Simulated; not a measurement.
# Sn2C3: a trial structure relaxed, part 2 of 2

Aim: relax Sn2C3 from this start, V2O3 type (C2/c, No. 15), and see where it ends.

DFT PBE, scalar-relativistic, plane waves, PAW. The steps go on from the part before.

**4. Relaxing cell and atoms**

Input file input.yaml:

```yaml
crystal:
  lattice:
    - [2.9163638023, 1.6837634263, 4.9469020033]
    - [-2.9163638023, 1.6837634263, 4.9469020033]
    - [0.0, -3.3675268526, 4.9469020033]
  atoms:
    - { symbol: Sn, position: [0.6379254925, 0.6379254925, 0.6379254925] }
    - { symbol: Sn, position: [0.8620745075, 0.8620745075, 0.8620745075] }
    - { symbol: Sn, position: [0.3620745075, 0.3620745075, 0.3620745075] }
    - { symbol: Sn, position: [0.1379254925, 0.1379254925, 0.1379254925] }
    - { symbol: C, position: [0.75, 0.0406747466, 0.4593252534] }
    - { symbol: C, position: [0.0406747466, 0.4593252534, 0.75] }
    - { symbol: C, position: [0.25, 0.9593252534, 0.5406747466] }
    - { symbol: C, position: [0.9593252534, 0.5406747466, 0.25] }
    - { symbol: C, position: [0.5406747466, 0.25, 0.9593252534] }
    - { symbol: C, position: [0.4593252534, 0.75, 0.0406747466] }
basis:
  ecutwfc: 420
kpoints:
  mp_grid: { grid: [12, 12, 12] }
hamiltonian:
  xc: pbe
scf:
  occupations: { method: gaussian, width: 0.1 }
output:
  forces: true
  stress: true
  eigenvalues: true
relax:
  adjacent_minimum: "off"
  f_tol: 0.01
  max_steps: 80
  cell: { stress_tol: 0.05 }
```

Started as:

```
$ dft run input.yaml --threads 1 --pin off --max-ram 2560MiB --backend cpu --events-out ev --progress --plain --runs-dir out
```

The log of the run:

```text
Warning: RAYON_NUM_THREADS=1 ignored (pool sized by the plan → 1); use --threads N
Engine: dft, aarch64-unknown-linux-gnu
Pseudopotentials: kind: paw
Pseudopotential: Sn, paw, valence charge 14, recommended cutoff 420 eV (normal), Sn.paw
Pseudopotential: C, paw, valence charge 4, recommended cutoff 420 eV (normal), C.paw
Functional definition: PBE
  parameter kappa = 0.804
  parameter beta = 0.06672455060314922
  exchange = pbe_x(kappa = kappa, mu = beta*pi^2/3)
  correlation = pbe_c(beta = beta)
Crystal: 10 atoms, lattice volume = 145.750 Å³
Basis set: ecut = 420 eV, 2795 PW (Γ), exchange–correlation on 80×80×80 points (8 copies of the dense FFT grid, shifted against one another)
Bands: 50, of which v1, the nominal top of the filled ones, is band 40 counted from 1 (39 counted from 0)
Symmetry: 12 space group operations
Space group: R-3c (ITA 167), of the structure as read, at distance tolerance 5.3e-5 Å
k-points: 189 of 1728
Non-local potential: Sn, projectors of the file, l = 0: 2, l = 1: 2, l = 2: 2, l = 3: 2
Non-local potential: C, projectors of the file, l = 0: 2, l = 1: 2, l = 2: 1
PAW form: soft (Blöchl's): semilocal exchange-correlation on the pseudo side does not see the compensation charge
PAW one-centre angular grid: Sn, 590 points (default); XC on 64 Gauss nodes
PAW one-centre angular grid: C, 110 points (default); XC on 64 Gauss nodes
Initial density: superposition of atomic densities (neutral atoms: chi_scale 0, normalization atom), corrected by the library's trained network
Initial wavefunctions: pseudopotential atomic-orbital guess
Functional: x = pbe(κ = 0.804, μ = 0.2195149727645171), c = pbe(β = 0.06672455060314922)
SCF iter   1: F=—  HF=-25582.319075 eV  |F-HF|=—  |Δ(HF+E_count)|=         —  Δρ=3.12e-3  dr2=1.30e-2  ethr=1.77e-3  ⟨swp⟩=6.3  Hψ=37691  notcnv=0  defer=59
preconditioner: auto → Kerker (q_TF=auto, 2.469 Å⁻¹)  [metal: Δε(μ)=0.005 eV  Ē_g=16.200 eV  σ=0.100 eV  W_gap=0.03  n_scr=32 (ndim 8)  ℏωp=27.5 eV  f_vac=0.000  D(μ)=5.34/eV (n_scr^D=52)]
SCF iter   2: F=—  HF=-25582.314741 eV  |F-HF|=—  |Δ(HF+E_count)|=   4.33e-3  Δρ=1.66e-3  dr2=3.30e-3  ethr=1.62e-5  ⟨swp⟩=2.8  Hψ=19062  notcnv=0  defer=173
SCF iter   3: F=—  HF=-25582.314799 eV  |F-HF|=—  |Δ(HF+E_count)|=   5.73e-5  Δρ=4.82e-4  dr2=3.32e-4  ethr=4.13e-6  ⟨swp⟩=2.1  Hψ=15717  notcnv=0  defer=173
SCF iter   4: F=—  HF=-25582.314724 eV  |F-HF|=—  |Δ(HF+E_count)|=   7.49e-5  Δρ=2.12e-4  dr2=5.77e-5  ethr=4.15e-7  ⟨swp⟩=3.0  Hψ=17553  notcnv=0  defer=173
SCF iter   5: F=—  HF=-25582.314715 eV  |F-HF|=—  |Δ(HF+E_count)|=   8.44e-6  Δρ=4.95e-5  dr2=2.24e-6  ethr=7.21e-8  ⟨swp⟩=2.0  Hψ=16552  notcnv=0  defer=173
SCF iter   6: F=—  HF=-25582.314714 eV  |F-HF|=—  |Δ(HF+E_count)|=   7.15e-7  Δρ=1.25e-5  dr2=2.18e-7  ethr=2.80e-9  ⟨swp⟩=2.0  Hψ=16038  notcnv=0  defer=173
SCF iter   7: F=-25582.314714 eV  HF=-25582.314714 eV  |F-HF|=1.09e-10  |Δ(HF+E_count)|=   2.19e-8  Δρ=2.48e-6  dr2=1.40e-8  ethr=1.25e-10  ⟨swp⟩=11.1  Hψ=37083  notcnv=0
SCF 1 converged in 7 iterations: F = -25582.314714 eV  dr2 = 1.40e-8
relax step   1: F+E_penalty+E_count = -25582.31471443 eV  Δ(F+E_penalty+E_count) = +0.000e0 eV  max|allowed force component| = 9.566e-2 eV/Å  Δτ_max = 0.0000 Å  P = +0.382 GPa  Ω = 145.750 Å³  (7 SCF iters, dr2 threshold 1.00e-7 eV, accepted)
Crystal: 10 atoms, lattice volume = 146.335 Å³
Basis set: ecut = 420 eV, 2801 PW (Γ), exchange–correlation on 80×80×80 points (8 copies of the dense FFT grid, shifted against one another)
Initial density: handed on by an earlier stage of this run
Initial wavefunctions: those handed on with the density
iter 1 solved again at ethr=2.11e-6 eV; its pass at ethr=3.10e-3 eV (dr2=1.69e-3 eV) is discarded
SCF iter   1: F=—  HF=-25582.318828 eV  |F-HF|=—  |Δ(HF+E_count)|=         —  Δρ=1.15e-3  dr2=1.79e-3  ethr=2.11e-6  ⟨swp⟩=2.0  Hψ=43986  notcnv=0
preconditioner: auto → Kerker (q_TF=auto, 2.467 Å⁻¹)  [metal: Δε(μ)=0.003 eV  Ē_g=16.181 eV  σ=0.100 eV  W_gap=0.02  n_scr=32 (ndim 8)  ℏωp=27.5 eV  f_vac=0.000  D(μ)=5.30/eV (n_scr^D=52)]
SCF iter   2: F=—  HF=-25582.318467 eV  |F-HF|=—  |Δ(HF+E_count)|=   3.62e-4  Δρ=6.05e-4  dr2=5.21e-4  ethr=2.11e-6  ⟨swp⟩=2.0  Hψ=16160  notcnv=0
SCF iter   3: F=—  HF=-25582.318353 eV  |F-HF|=—  |Δ(HF+E_count)|=   1.14e-4  Δρ=9.46e-5  dr2=1.33e-5  ethr=6.51e-7  ⟨swp⟩=2.4  Hψ=14817  notcnv=0
SCF iter   4: F=—  HF=-25582.318355 eV  |F-HF|=—  |Δ(HF+E_count)|=   1.74e-6  Δρ=2.93e-5  dr2=1.17e-6  ethr=1.67e-8  ⟨swp⟩=2.9  Hψ=18439  notcnv=0
iter 5 did not close the SCF: its close was put off for the readings that it lacked (scf_convergence_deferred on its scf_iter line)
SCF iter   5: F=-25582.318355 eV  HF=-25582.318355 eV  |F-HF|=3.68e-8  |Δ(HF+E_count)|=   3.06e-7  Δρ=6.13e-6  dr2=5.20e-8  ethr=1.46e-9  ⟨swp⟩=3.0  Hψ=18418  notcnv=0
SCF iter   6: F=-25582.318355 eV  HF=-25582.318355 eV  |F-HF|=1.82e-9  |Δ(HF+E_count)|=   4.41e-8  Δρ=1.28e-6  dr2=2.07e-9  ethr=6.50e-11  ⟨swp⟩=2.9  Hψ=27858  notcnv=0
SCF 2 converged in 6 iterations: F = -25582.318355 eV  dr2 = 2.07e-9
relax step   2: F+E_penalty+E_count = -25582.31835489 eV  Δ(F+E_penalty+E_count) = -3.640e-3 eV  max|allowed force component| = 4.827e-2 eV/Å  Δτ_max = 0.0077 Å  P = -0.034 GPa  Ω = 146.335 Å³  energy of the carried Pulay correction = -1.095e-3 eV  (6 SCF iters, dr2 threshold 5.72e-7 eV, accepted)
Crystal: 10 atoms, lattice volume = 146.286 Å³
Basis set: ecut = 420 eV, 2831 PW (Γ), exchange–correlation on 80×80×80 points (8 copies of the dense FFT grid, shifted against one another)
iter 1 solved again at ethr=3.26e-6 eV; its pass at ethr=3.10e-3 eV (dr2=2.61e-3 eV) is discarded
SCF iter   1: F=—  HF=-25582.320831 eV  |F-HF|=—  |Δ(HF+E_count)|=         —  Δρ=1.44e-3  dr2=2.66e-3  ethr=3.26e-6  ⟨swp⟩=2.1  Hψ=44515  notcnv=0
preconditioner: auto → Kerker (q_TF=auto, 2.467 Å⁻¹)  [metal: Δε(μ)=0.001 eV  Ē_g=16.192 eV  σ=0.100 eV  W_gap=0.01  n_scr=32 (ndim 8)  ℏωp=27.5 eV  f_vac=0.000  D(μ)=5.23/eV (n_scr^D=52)]
SCF iter   2: F=—  HF=-25582.320407 eV  |F-HF|=—  |Δ(HF+E_count)|=   4.24e-4  Δρ=8.00e-4  dr2=8.98e-4  ethr=3.26e-6  ⟨swp⟩=1.9  Hψ=15889  notcnv=0
SCF iter   3: F=—  HF=-25582.320244 eV  |F-HF|=—  |Δ(HF+E_count)|=   1.63e-4  Δρ=1.20e-4  dr2=3.02e-5  ethr=1.12e-6  ⟨swp⟩=2.8  Hψ=17165  notcnv=0
SCF iter   4: F=—  HF=-25582.320235 eV  |F-HF|=—  |Δ(HF+E_count)|=   9.59e-6  Δρ=4.53e-5  dr2=3.40e-6  ethr=3.78e-8  ⟨swp⟩=2.8  Hψ=16672  notcnv=0
SCF iter   5: F=—  HF=-25582.320235 eV  |F-HF|=—  |Δ(HF+E_count)|=   1.12e-7  Δρ=1.02e-5  dr2=2.19e-7  ethr=4.25e-9  ⟨swp⟩=2.9  Hψ=17524  notcnv=0
SCF iter   6: F=-25582.320235 eV  HF=-25582.320235 eV  |F-HF|=2.79e-9  |Δ(HF+E_count)|=   6.59e-8  Δρ=2.63e-6  dr2=1.73e-8  ethr=1.82e-10  ⟨swp⟩=7.2  Hψ=36968  notcnv=0
SCF 3 converged in 6 iterations: F = -25582.320235 eV  dr2 = 1.73e-8
relax step   3: F+E_penalty+E_count = -25582.32023486 eV  Δ(F+E_penalty+E_count) = -1.880e-3 eV  max|allowed force component| = 8.189e-3 eV/Å  Δτ_max = 0.0116 Å  P = +0.133 GPa  Ω = 146.286 Å³  energy of the carried Pulay correction = -1.004e-3 eV  (6 SCF iters, dr2 threshold 1.46e-7 eV, accepted)
Crystal: 10 atoms, lattice volume = 146.602 Å³
iter 1 solved again at ethr=3.97e-7 eV; its pass at ethr=3.10e-3 eV (dr2=3.18e-4 eV) is discarded
SCF iter   1: F=—  HF=-25582.319494 eV  |F-HF|=—  |Δ(HF+E_count)|=         —  Δρ=6.77e-4  dr2=3.33e-4  ethr=3.97e-7  ⟨swp⟩=2.3  Hψ=43648  notcnv=0
preconditioner: auto → Kerker (q_TF=auto, 2.466 Å⁻¹)  [metal: Δε(μ)=0.009 eV  Ē_g=16.190 eV  σ=0.100 eV  W_gap=0.05  n_scr=32 (ndim 8)  ℏωp=27.4 eV  f_vac=0.000  D(μ)=5.27/eV (n_scr^D=52)]
SCF iter   2: F=—  HF=-25582.319419 eV  |F-HF|=—  |Δ(HF+E_count)|=   7.47e-5  Δρ=3.56e-4  dr2=1.12e-4  ethr=3.97e-7  ⟨swp⟩=2.0  Hψ=13284  notcnv=0
SCF iter   3: F=—  HF=-25582.319398 eV  |F-HF|=—  |Δ(HF+E_count)|=   2.13e-5  Δρ=5.58e-5  dr2=7.89e-6  ethr=1.40e-7  ⟨swp⟩=2.9  Hψ=17378  notcnv=0
SCF iter   4: F=—  HF=-25582.319389 eV  |F-HF|=—  |Δ(HF+E_count)|=   8.39e-6  Δρ=1.71e-5  dr2=1.13e-6  ethr=9.87e-9  ⟨swp⟩=2.3  Hψ=12992  notcnv=0
SCF iter   5: F=—  HF=-25582.319389 eV  |F-HF|=—  |Δ(HF+E_count)|=   2.02e-9  Δρ=6.67e-6  dr2=1.00e-7  ethr=1.42e-9  ⟨swp⟩=2.6  Hψ=16993  notcnv=0
SCF iter   6: F=-25582.319389 eV  HF=-25582.319389 eV  |F-HF|=1.51e-9  |Δ(HF+E_count)|=   2.23e-8  Δρ=2.02e-6  dr2=8.88e-9  ethr=7.98e-11  ⟨swp⟩=6.1  Hψ=33729  notcnv=0
SCF 4 converged in 6 iterations: F = -25582.319389 eV  dr2 = 8.88e-9
relax step   4: F+E_penalty+E_count = -25582.31938928 eV  Δ(F+E_penalty+E_count) = +8.456e-4 eV  max|allowed force component| = 3.060e-2 eV/Å  Δτ_max = 0.0068 Å  P = -0.031 GPa  Ω = 146.602 Å³  energy of the carried Pulay correction = -1.595e-3 eV  (6 SCF iters, dr2 threshold 6.39e-8 eV, rejected (line search))
Crystal: 10 atoms, lattice volume = 146.501 Å³
iter 1 solved again at ethr=2.49e-7 eV; its pass at ethr=3.10e-3 eV (dr2=1.99e-4 eV) is discarded
SCF iter   1: F=—  HF=-25582.320013 eV  |F-HF|=—  |Δ(HF+E_count)|=         —  Δρ=5.51e-4  dr2=1.90e-4  ethr=2.49e-7  ⟨swp⟩=2.0  Hψ=43311  notcnv=0
preconditioner: auto → Kerker (q_TF=auto, 2.467 Å⁻¹)  [metal: Δε(μ)=0.003 eV  Ē_g=16.185 eV  σ=0.100 eV  W_gap=0.02  n_scr=32 (ndim 8)  ℏωp=27.4 eV  f_vac=0.000  D(μ)=5.24/eV (n_scr^D=52)]
SCF iter   2: F=—  HF=-25582.319966 eV  |F-HF|=—  |Δ(HF+E_count)|=   4.74e-5  Δρ=2.80e-4  dr2=5.36e-5  ethr=2.37e-7  ⟨swp⟩=2.0  Hψ=13245  notcnv=0
SCF iter   3: F=—  HF=-25582.319949 eV  |F-HF|=—  |Δ(HF+E_count)|=   1.71e-5  Δρ=4.56e-5  dr2=4.46e-6  ethr=6.70e-8  ⟨swp⟩=2.9  Hψ=19242  notcnv=0
SCF iter   4: F=—  HF=-25582.319946 eV  |F-HF|=—  |Δ(HF+E_count)|=   2.90e-6  Δρ=1.22e-5  dr2=5.52e-7  ethr=5.58e-9  ⟨swp⟩=2.4  Hψ=12330  notcnv=0
SCF iter   5: F=—  HF=-25582.319946 eV  |F-HF|=—  |Δ(HF+E_count)|=   2.36e-8  Δρ=4.47e-6  dr2=4.11e-8  ethr=6.90e-10  ⟨swp⟩=2.0  Hψ=16970  notcnv=0
SCF iter   6: F=—  HF=-25582.319946 eV  |F-HF|=—  |Δ(HF+E_count)|=   8.84e-9  Δρ=1.23e-6  dr2=4.51e-9  ethr=5.14e-11  ⟨swp⟩=2.9  Hψ=17616  notcnv=0
SCF iter   7: F=—  HF=-25582.319946 eV  |F-HF|=—  |Δ(HF+E_count)|=   1.29e-9  Δρ=3.65e-7  dr2=2.37e-10  ethr=5.63e-12  ⟨swp⟩=2.0  Hψ=12944  notcnv=0
SCF iter   8: F=-25582.319946 eV  HF=-25582.319946 eV  |F-HF|=3.64e-12  |Δ(HF+E_count)|=  1.64e-10  Δρ=9.41e-8  dr2=1.35e-11  ethr=1.00e-12  ⟨swp⟩=5.1  Hψ=31455  notcnv=0
SCF 5 converged in 8 iterations: F = -25582.319946 eV  dr2 = 1.35e-11
relax step   5: F+E_penalty+E_count = -25582.31994594 eV  Δ(F+E_penalty+E_count) = +2.889e-4 eV  max|allowed force component| = 5.847e-3 eV/Å  Δτ_max = 0.0013 Å  P = -0.026 GPa  Ω = 146.501 Å³  energy of the carried Pulay correction = -1.406e-3 eV  (8 SCF iters, accepted)
Basis set: ecut = 420 eV, 2831 PW (Γ), exchange–correlation on 90×90×90 points (8 copies of the dense FFT grid, shifted against one another)
Initial wavefunctions: pseudopotential atomic-orbital guess (no wavefunctions were taken with the density)
iter 1 solved again at ethr=4.60e-7 eV; its pass at ethr=3.10e-3 eV (dr2=3.68e-4 eV) is discarded
SCF iter   1: F=—  HF=-25582.321336 eV  |F-HF|=—  |Δ(HF+E_count)|=         —  Δρ=3.75e-5  dr2=2.26e-7  ethr=4.60e-7  ⟨swp⟩=3.0  Hψ=60144  notcnv=0
eigensolver tolerance schedule: the retry pair's looser diagonalisation over-reported the residual by 1628.98 of it (diagonalisation noise at 0.32 of the residual, at the tolerance the schedule requests for it); recorded, not acted on — ethr = c·dr2/N_el stays at c = 1.0e-1
preconditioner: auto → Kerker (q_TF=auto, 2.467 Å⁻¹)  [metal: Δε(μ)=0.003 eV  Ē_g=16.185 eV  σ=0.100 eV  W_gap=0.02  n_scr=32 (ndim 8)  ℏωp=27.4 eV  f_vac=0.000  D(μ)=5.25/eV (n_scr^D=52)]
SCF iter   2: F=—  HF=-25582.321407 eV  |F-HF|=—  |Δ(HF+E_count)|=   7.11e-5  Δρ=2.01e-5  dr2=6.60e-8  ethr=2.82e-10  ⟨swp⟩=3.0  Hψ=19083  notcnv=0
SCF iter   3: F=—  HF=-25582.321407 eV  |F-HF|=—  |Δ(HF+E_count)|=   5.79e-7  Δρ=1.88e-6  dr2=1.15e-9  ethr=8.25e-11  ⟨swp⟩=2.0  Hψ=13263  notcnv=0
SCF iter   4: F=—  HF=-25582.321407 eV  |F-HF|=—  |Δ(HF+E_count)|=   2.96e-9  Δρ=4.66e-7  dr2=1.89e-10  ethr=1.44e-12  ⟨swp⟩=2.0  Hψ=17059  notcnv=0
iter 5 did not close the SCF: its close was put off for the readings that it lacked (scf_convergence_deferred on its scf_iter line)
SCF iter   5: F=-25582.321407 eV  HF=-25582.321407 eV  |F-HF|=0.00e0  |Δ(HF+E_count)|=  1.09e-11  Δρ=8.47e-8  dr2=8.84e-12  ethr=1.00e-12  ⟨swp⟩=2.2  Hψ=13175  notcnv=0
SCF iter   6: F=-25582.321407 eV  HF=-25582.321407 eV  |F-HF|=3.64e-12  |Δ(HF+E_count)|=  7.28e-12  Δρ=2.32e-8  dr2=9.29e-13  ethr=1.00e-12  ⟨swp⟩=3.4  Hψ=27306  notcnv=0
SCF 6 converged in 6 iterations: F = -25582.321407 eV  dr2 = 9.29e-13
relax step   6: F+E_penalty+E_count = -25582.32140744 eV  Δ(F+E_penalty+E_count) = -1.461e-3 eV  max|allowed force component| = 6.652e-3 eV/Å  Δτ_max = 0.0000 Å  P = -0.014 GPa  Ω = 146.501 Å³  stress off target by 1.61e-2 GPa  SCF on the basis re-selected at this cell (its energy is not comparable with the rows above)  (6 SCF iters)
basis re-selected at this cell: Δ(F+E_penalty+E_count) = -1.461e-3 eV, ΔP = +0.012 GPa vs the last step (what re-selecting the basis moved, of the pressure what is left beyond the Pulay correction that the steps carried, after the strain that the cell walked since its last selection, with what the two solves' SCF thresholds leave and, on support functions, any second-order correction that the steps lacked; it is no measure of the basis error at this ecutwfc). The dense FFT grid was sized anew with the basis: this SCF ran on 45×45×45 points, the steps before it on 40×40×40, so part of this shift can come from that change (see relax.cell in the input reference). This SCF's stress stands 1.61e-2 GPa from its target on what of the cell is left free (relax.cell.stress_tol is 5.00e-2 GPa) and its largest allowed force component is 6.65e-3 eV/Å (relax.f_tol is 1.00e-2 eV/Å): within both
SCF converged after 6 iterations
Free energy (F): -25582.321407 eV
Harris-Foulkes:  -25582.321407 eV  (|F-HF|=3.64e-12)
Internal energy: -25582.295182 eV  (E = F + TS)
E sigma→0 (E₀):  -25582.308295 eV
Entropy (-TS):   -0.026225 eV (-2.623 meV/atom)
Fermi energy:    10.043486 eV
--- Per-component energies (eV) ---
  E_band       = -241.853095
  E_kinetic    = 1245.310109
  E_local      = -3877.621694  (includes V_loc(G=0)·N_el)
  E_nonlocal   = 43.367634
  E_hartree    = 2278.908951
  E_xc         = -1802.754921
  E_vxc        = -722.809550  (∫ρ·V_xc dr)
  E_paw        = -17156.672047  (= ΣΔE_a)
  E_vpaw       = -1487.917467  (= ΣTr[D̂ρ^β])
  E_aug_tail   = 0.000024  (compensation charges beyond the density's cutoff)
  E_ewald      = -6312.833237
  E_smearing   = -0.026225  (= −TS)
  E_closure    = 0.000000  (closes the sum)
  Σ components = -25582.321407   (vs F -25582.321407, Δ=0.00e0)
--- Forces (eV/Å), atoms counted from 1 ---
  atom   1  Sn    -0.00000000    -0.00000000     0.00665165
  atom   2  Sn    -0.00000000    -0.00000000    -0.00665165
  atom   3  Sn     0.00000000     0.00000000    -0.00665165
  atom   4  Sn     0.00000000     0.00000000     0.00665165
  atom   5  C      0.00050144    -0.00086852     0.00000000
  atom   6  C     -0.00100288     0.00000000     0.00000000
  atom   7  C     -0.00050144     0.00086852     0.00000000
  atom   8  C      0.00100288    -0.00000000    -0.00000000
  atom   9  C     -0.00050144    -0.00086852     0.00000000
  atom  10  C      0.00050144     0.00086852    -0.00000000
  max |Σ_I F_I| component: 1.84e-17 eV/Å
--- Stress (GPa, compression-positive) ---
       -0.013256      -0.000000       0.000000
       -0.000000      -0.013256      -0.000000
        0.000000      -0.000000      -0.016095
  P = ⅓ Tr σ = -0.0142 GPa (-0.142 kbar)
--- Band table (eV; the first three rows and the last of 189) ---
  k-point 0: bands = ["-10.9270", "-10.9270", "-10.8538", "-10.8538", "-10.8359", "-10.8359", "-10.8269", "-10.8226", "-10.7959", "-10.7959", "-10.7532", "-10.7417", "-10.7417", "-10.7402", "-10.7402", "-10.7363", "-10.7363", "-10.7061", "-10.6935", "-10.6935", "-3.8324", "0.0846", "0.3197", "0.3197", "1.3980", "1.3980", "1.9488", "2.2240", "4.5611", "4.9959", "4.9959", "5.7642", "6.6245", "6.6245", "6.7521", "9.9162", "9.9162", "10.2709", "10.4621", "10.4621", "10.7194", "10.7194", "10.8009", "10.8009", "12.7303", "13.7467", "14.1512", "15.8084", "16.7202", "16.7202"]
  k-point 1: bands = ["-10.9267", "-10.9260", "-10.8537", "-10.8505", "-10.8434", "-10.8375", "-10.8271", "-10.8175", "-10.7964", "-10.7958", "-10.7554", "-10.7446", "-10.7430", "-10.7425", "-10.7406", "-10.7311", "-10.7298", "-10.7064", "-10.6956", "-10.6934", "-3.7932", "-0.0113", "0.2482", "0.3032", "1.2440", "1.3842", "2.1070", "2.3593", "4.2246", "5.1015", "5.3852", "5.7136", "6.4990", "6.8220", "7.0352", "9.5824", "9.8508", "10.0462", "10.4212", "10.4592", "10.5469", "10.6924", "10.8612", "10.9134", "12.9748", "13.9019", "14.1383", "15.6769", "16.5587", "16.8045"]
  k-point 2: bands = ["-10.9255", "-10.9232", "-10.8596", "-10.8487", "-10.8461", "-10.8382", "-10.8272", "-10.8119", "-10.7977", "-10.7961", "-10.7580", "-10.7491", "-10.7452", "-10.7447", "-10.7410", "-10.7240", "-10.7189", "-10.7074", "-10.7007", "-10.6932", "-3.6759", "-0.3914", "0.2266", "0.2636", "1.0006", "1.3319", "2.3584", "2.6891", "3.8262", "5.3812", "5.5124", "6.1349", "6.5278", "7.2502", "7.4826", "8.8704", "9.5464", "9.6113", "10.2625", "10.3807", "10.4458", "10.5962", "10.8743", "11.0441", "13.4885", "14.1004", "14.2355", "15.3573", "16.2783", "16.9306"]
  k-point 188: bands = ["-10.8964", "-10.8964", "-10.8964", "-10.8964", "-10.8275", "-10.8275", "-10.8130", "-10.8130", "-10.8130", "-10.8130", "-10.7484", "-10.7484", "-10.7484", "-10.7484", "-10.7274", "-10.7274", "-10.7035", "-10.7035", "-10.7035", "-10.7035", "-2.5849", "-2.5849", "0.6846", "0.6846", "0.6846", "0.6846", "2.7184", "2.7184", "5.7404", "5.7404", "6.5997", "6.5997", "6.5997", "6.5997", "8.0861", "8.0861", "9.1601", "9.1601", "9.1601", "9.1601", "10.7168", "10.7168", "10.7168", "10.7168", "13.7454", "13.7454", "14.5432", "14.5432", "16.1195", "16.1195"]
--- Relaxed structure (5 steps of the walk, 4 accepted, 1 SCFs on fresh bases) ---
  F+E_penalty+E_count = -25582.32140744 eV   max|allowed force component| = 6.652e-3 eV/Å   (the final SCF, on the basis selected at the relaxed cell)
  cell:  # Å, volume = 146.5011 Å³
    - [2.9072874574607654, 1.6785231961765952, 5.0035051195811775]
    - [-2.9072874574607654, 1.6785231961765952, 5.0035051195811775]
    - [3.0499532101331154e-18, -3.3570463923531904, 5.0035051195811775]
  atoms:
    - { symbol: Sn, position: [0.6386856062650222, 0.6386856062650222, 0.6386856062650222] }
    - { symbol: Sn, position: [0.8613143937349778, 0.8613143937349778, 0.8613143937349778] }
    - { symbol: Sn, position: [0.3613143937349778, 0.3613143937349778, 0.3613143937349778] }
    - { symbol: Sn, position: [0.1386856062650222, 0.1386856062650222, 0.1386856062650222] }
    - { symbol: C, position: [0.7500000000000001, 0.03758322894060895, 0.462416771059391] }
    - { symbol: C, position: [0.037583228940609115, 0.46241677105939094, 0.75] }
    - { symbol: C, position: [0.25, 0.9624167710593909, 0.5375832289406092] }
    - { symbol: C, position: [0.9624167710593908, 0.5375832289406092, 0.25000000000000006] }
    - { symbol: C, position: [0.5375832289406093, 0.25000000000000006, 0.9624167710593908] }
    - { symbol: C, position: [0.46241677105939094, 0.75, 0.037583228940609115] }
```

It took 7.3 min on 1 thread of Arm Neoverse V2, shared host; peak memory 1.1 GiB.

Step by step:

| step | energy from step 1 (eV/cell) | largest force component (eV/Å) | pressure (GPa) | volume (Å³) |
| --- | --- | --- | --- | --- |
| 1 | 0.0000 | 0.0957 | 0.38 | 145.75 |
| 2 | -0.0036 | 0.0483 | -0.03 | 146.33 |
| 3 | -0.0055 | 0.0082 | 0.13 | 146.29 |
| 4 | -0.0047 | 0.0306 | -0.03 | 146.60 |
| 5 | -0.0052 | 0.0058 | -0.03 | 146.50 |
| 6 | -0.0067 | 0.0067 | -0.01 | 146.50 |

Step 1 is the start. Step 6 repeats the geometry before it on a plane-wave basis chosen anew for that cell, so its energy need not be comparable with the rows above. Step 4 was tried and not accepted.

Lengths and angles in the start's conventional setting:

|  | before | after | change |
| --- | --- | --- | --- |
| a (Å) | 5.833 | 5.815 | -0.3 % |
| b (Å) | 5.833 | 5.815 | -0.3 % |
| c (Å) | 14.841 | 15.011 | +1.1 % |
| volume (Å³/atom) | 14.57 | 14.65 | +0.5 % |
| shortest distance (Å) | 2.232 | 2.243 | +0.5 % |
| space group (0.01 Å) | R-3c | R-3c | same |

Forces and stress were held to the start's 12 operations: a distortion of lower symmetry was not tested.

**5. Results**

The summary covers parts 1 to 2. Changes of volume or cell count from the first structure of part 1.

Formation energies count from the elements, computed with the same settings in runs not shown here.

```
                          quantity                                                                        value
               cell (conventional)  a = 5.815 Å, b = 5.815 Å, c = 15.011 Å, α = 90.00°, β = 90.00°, γ = 120.00°
                       space group                                                               R-3c (No. 167)
                            volume                                                                14.65 Å³/atom
                   gap on the mesh                                                                 none (metal)
formation energy from the elements                                                               +2.021 eV/atom
```

**Reading.** The structure ended in another space group than at the start: C2/c to R-3c. The formation energy of +2.02 eV/atom is positive, so the elements lie lower than this structure; another structure of the compound can lie lower.
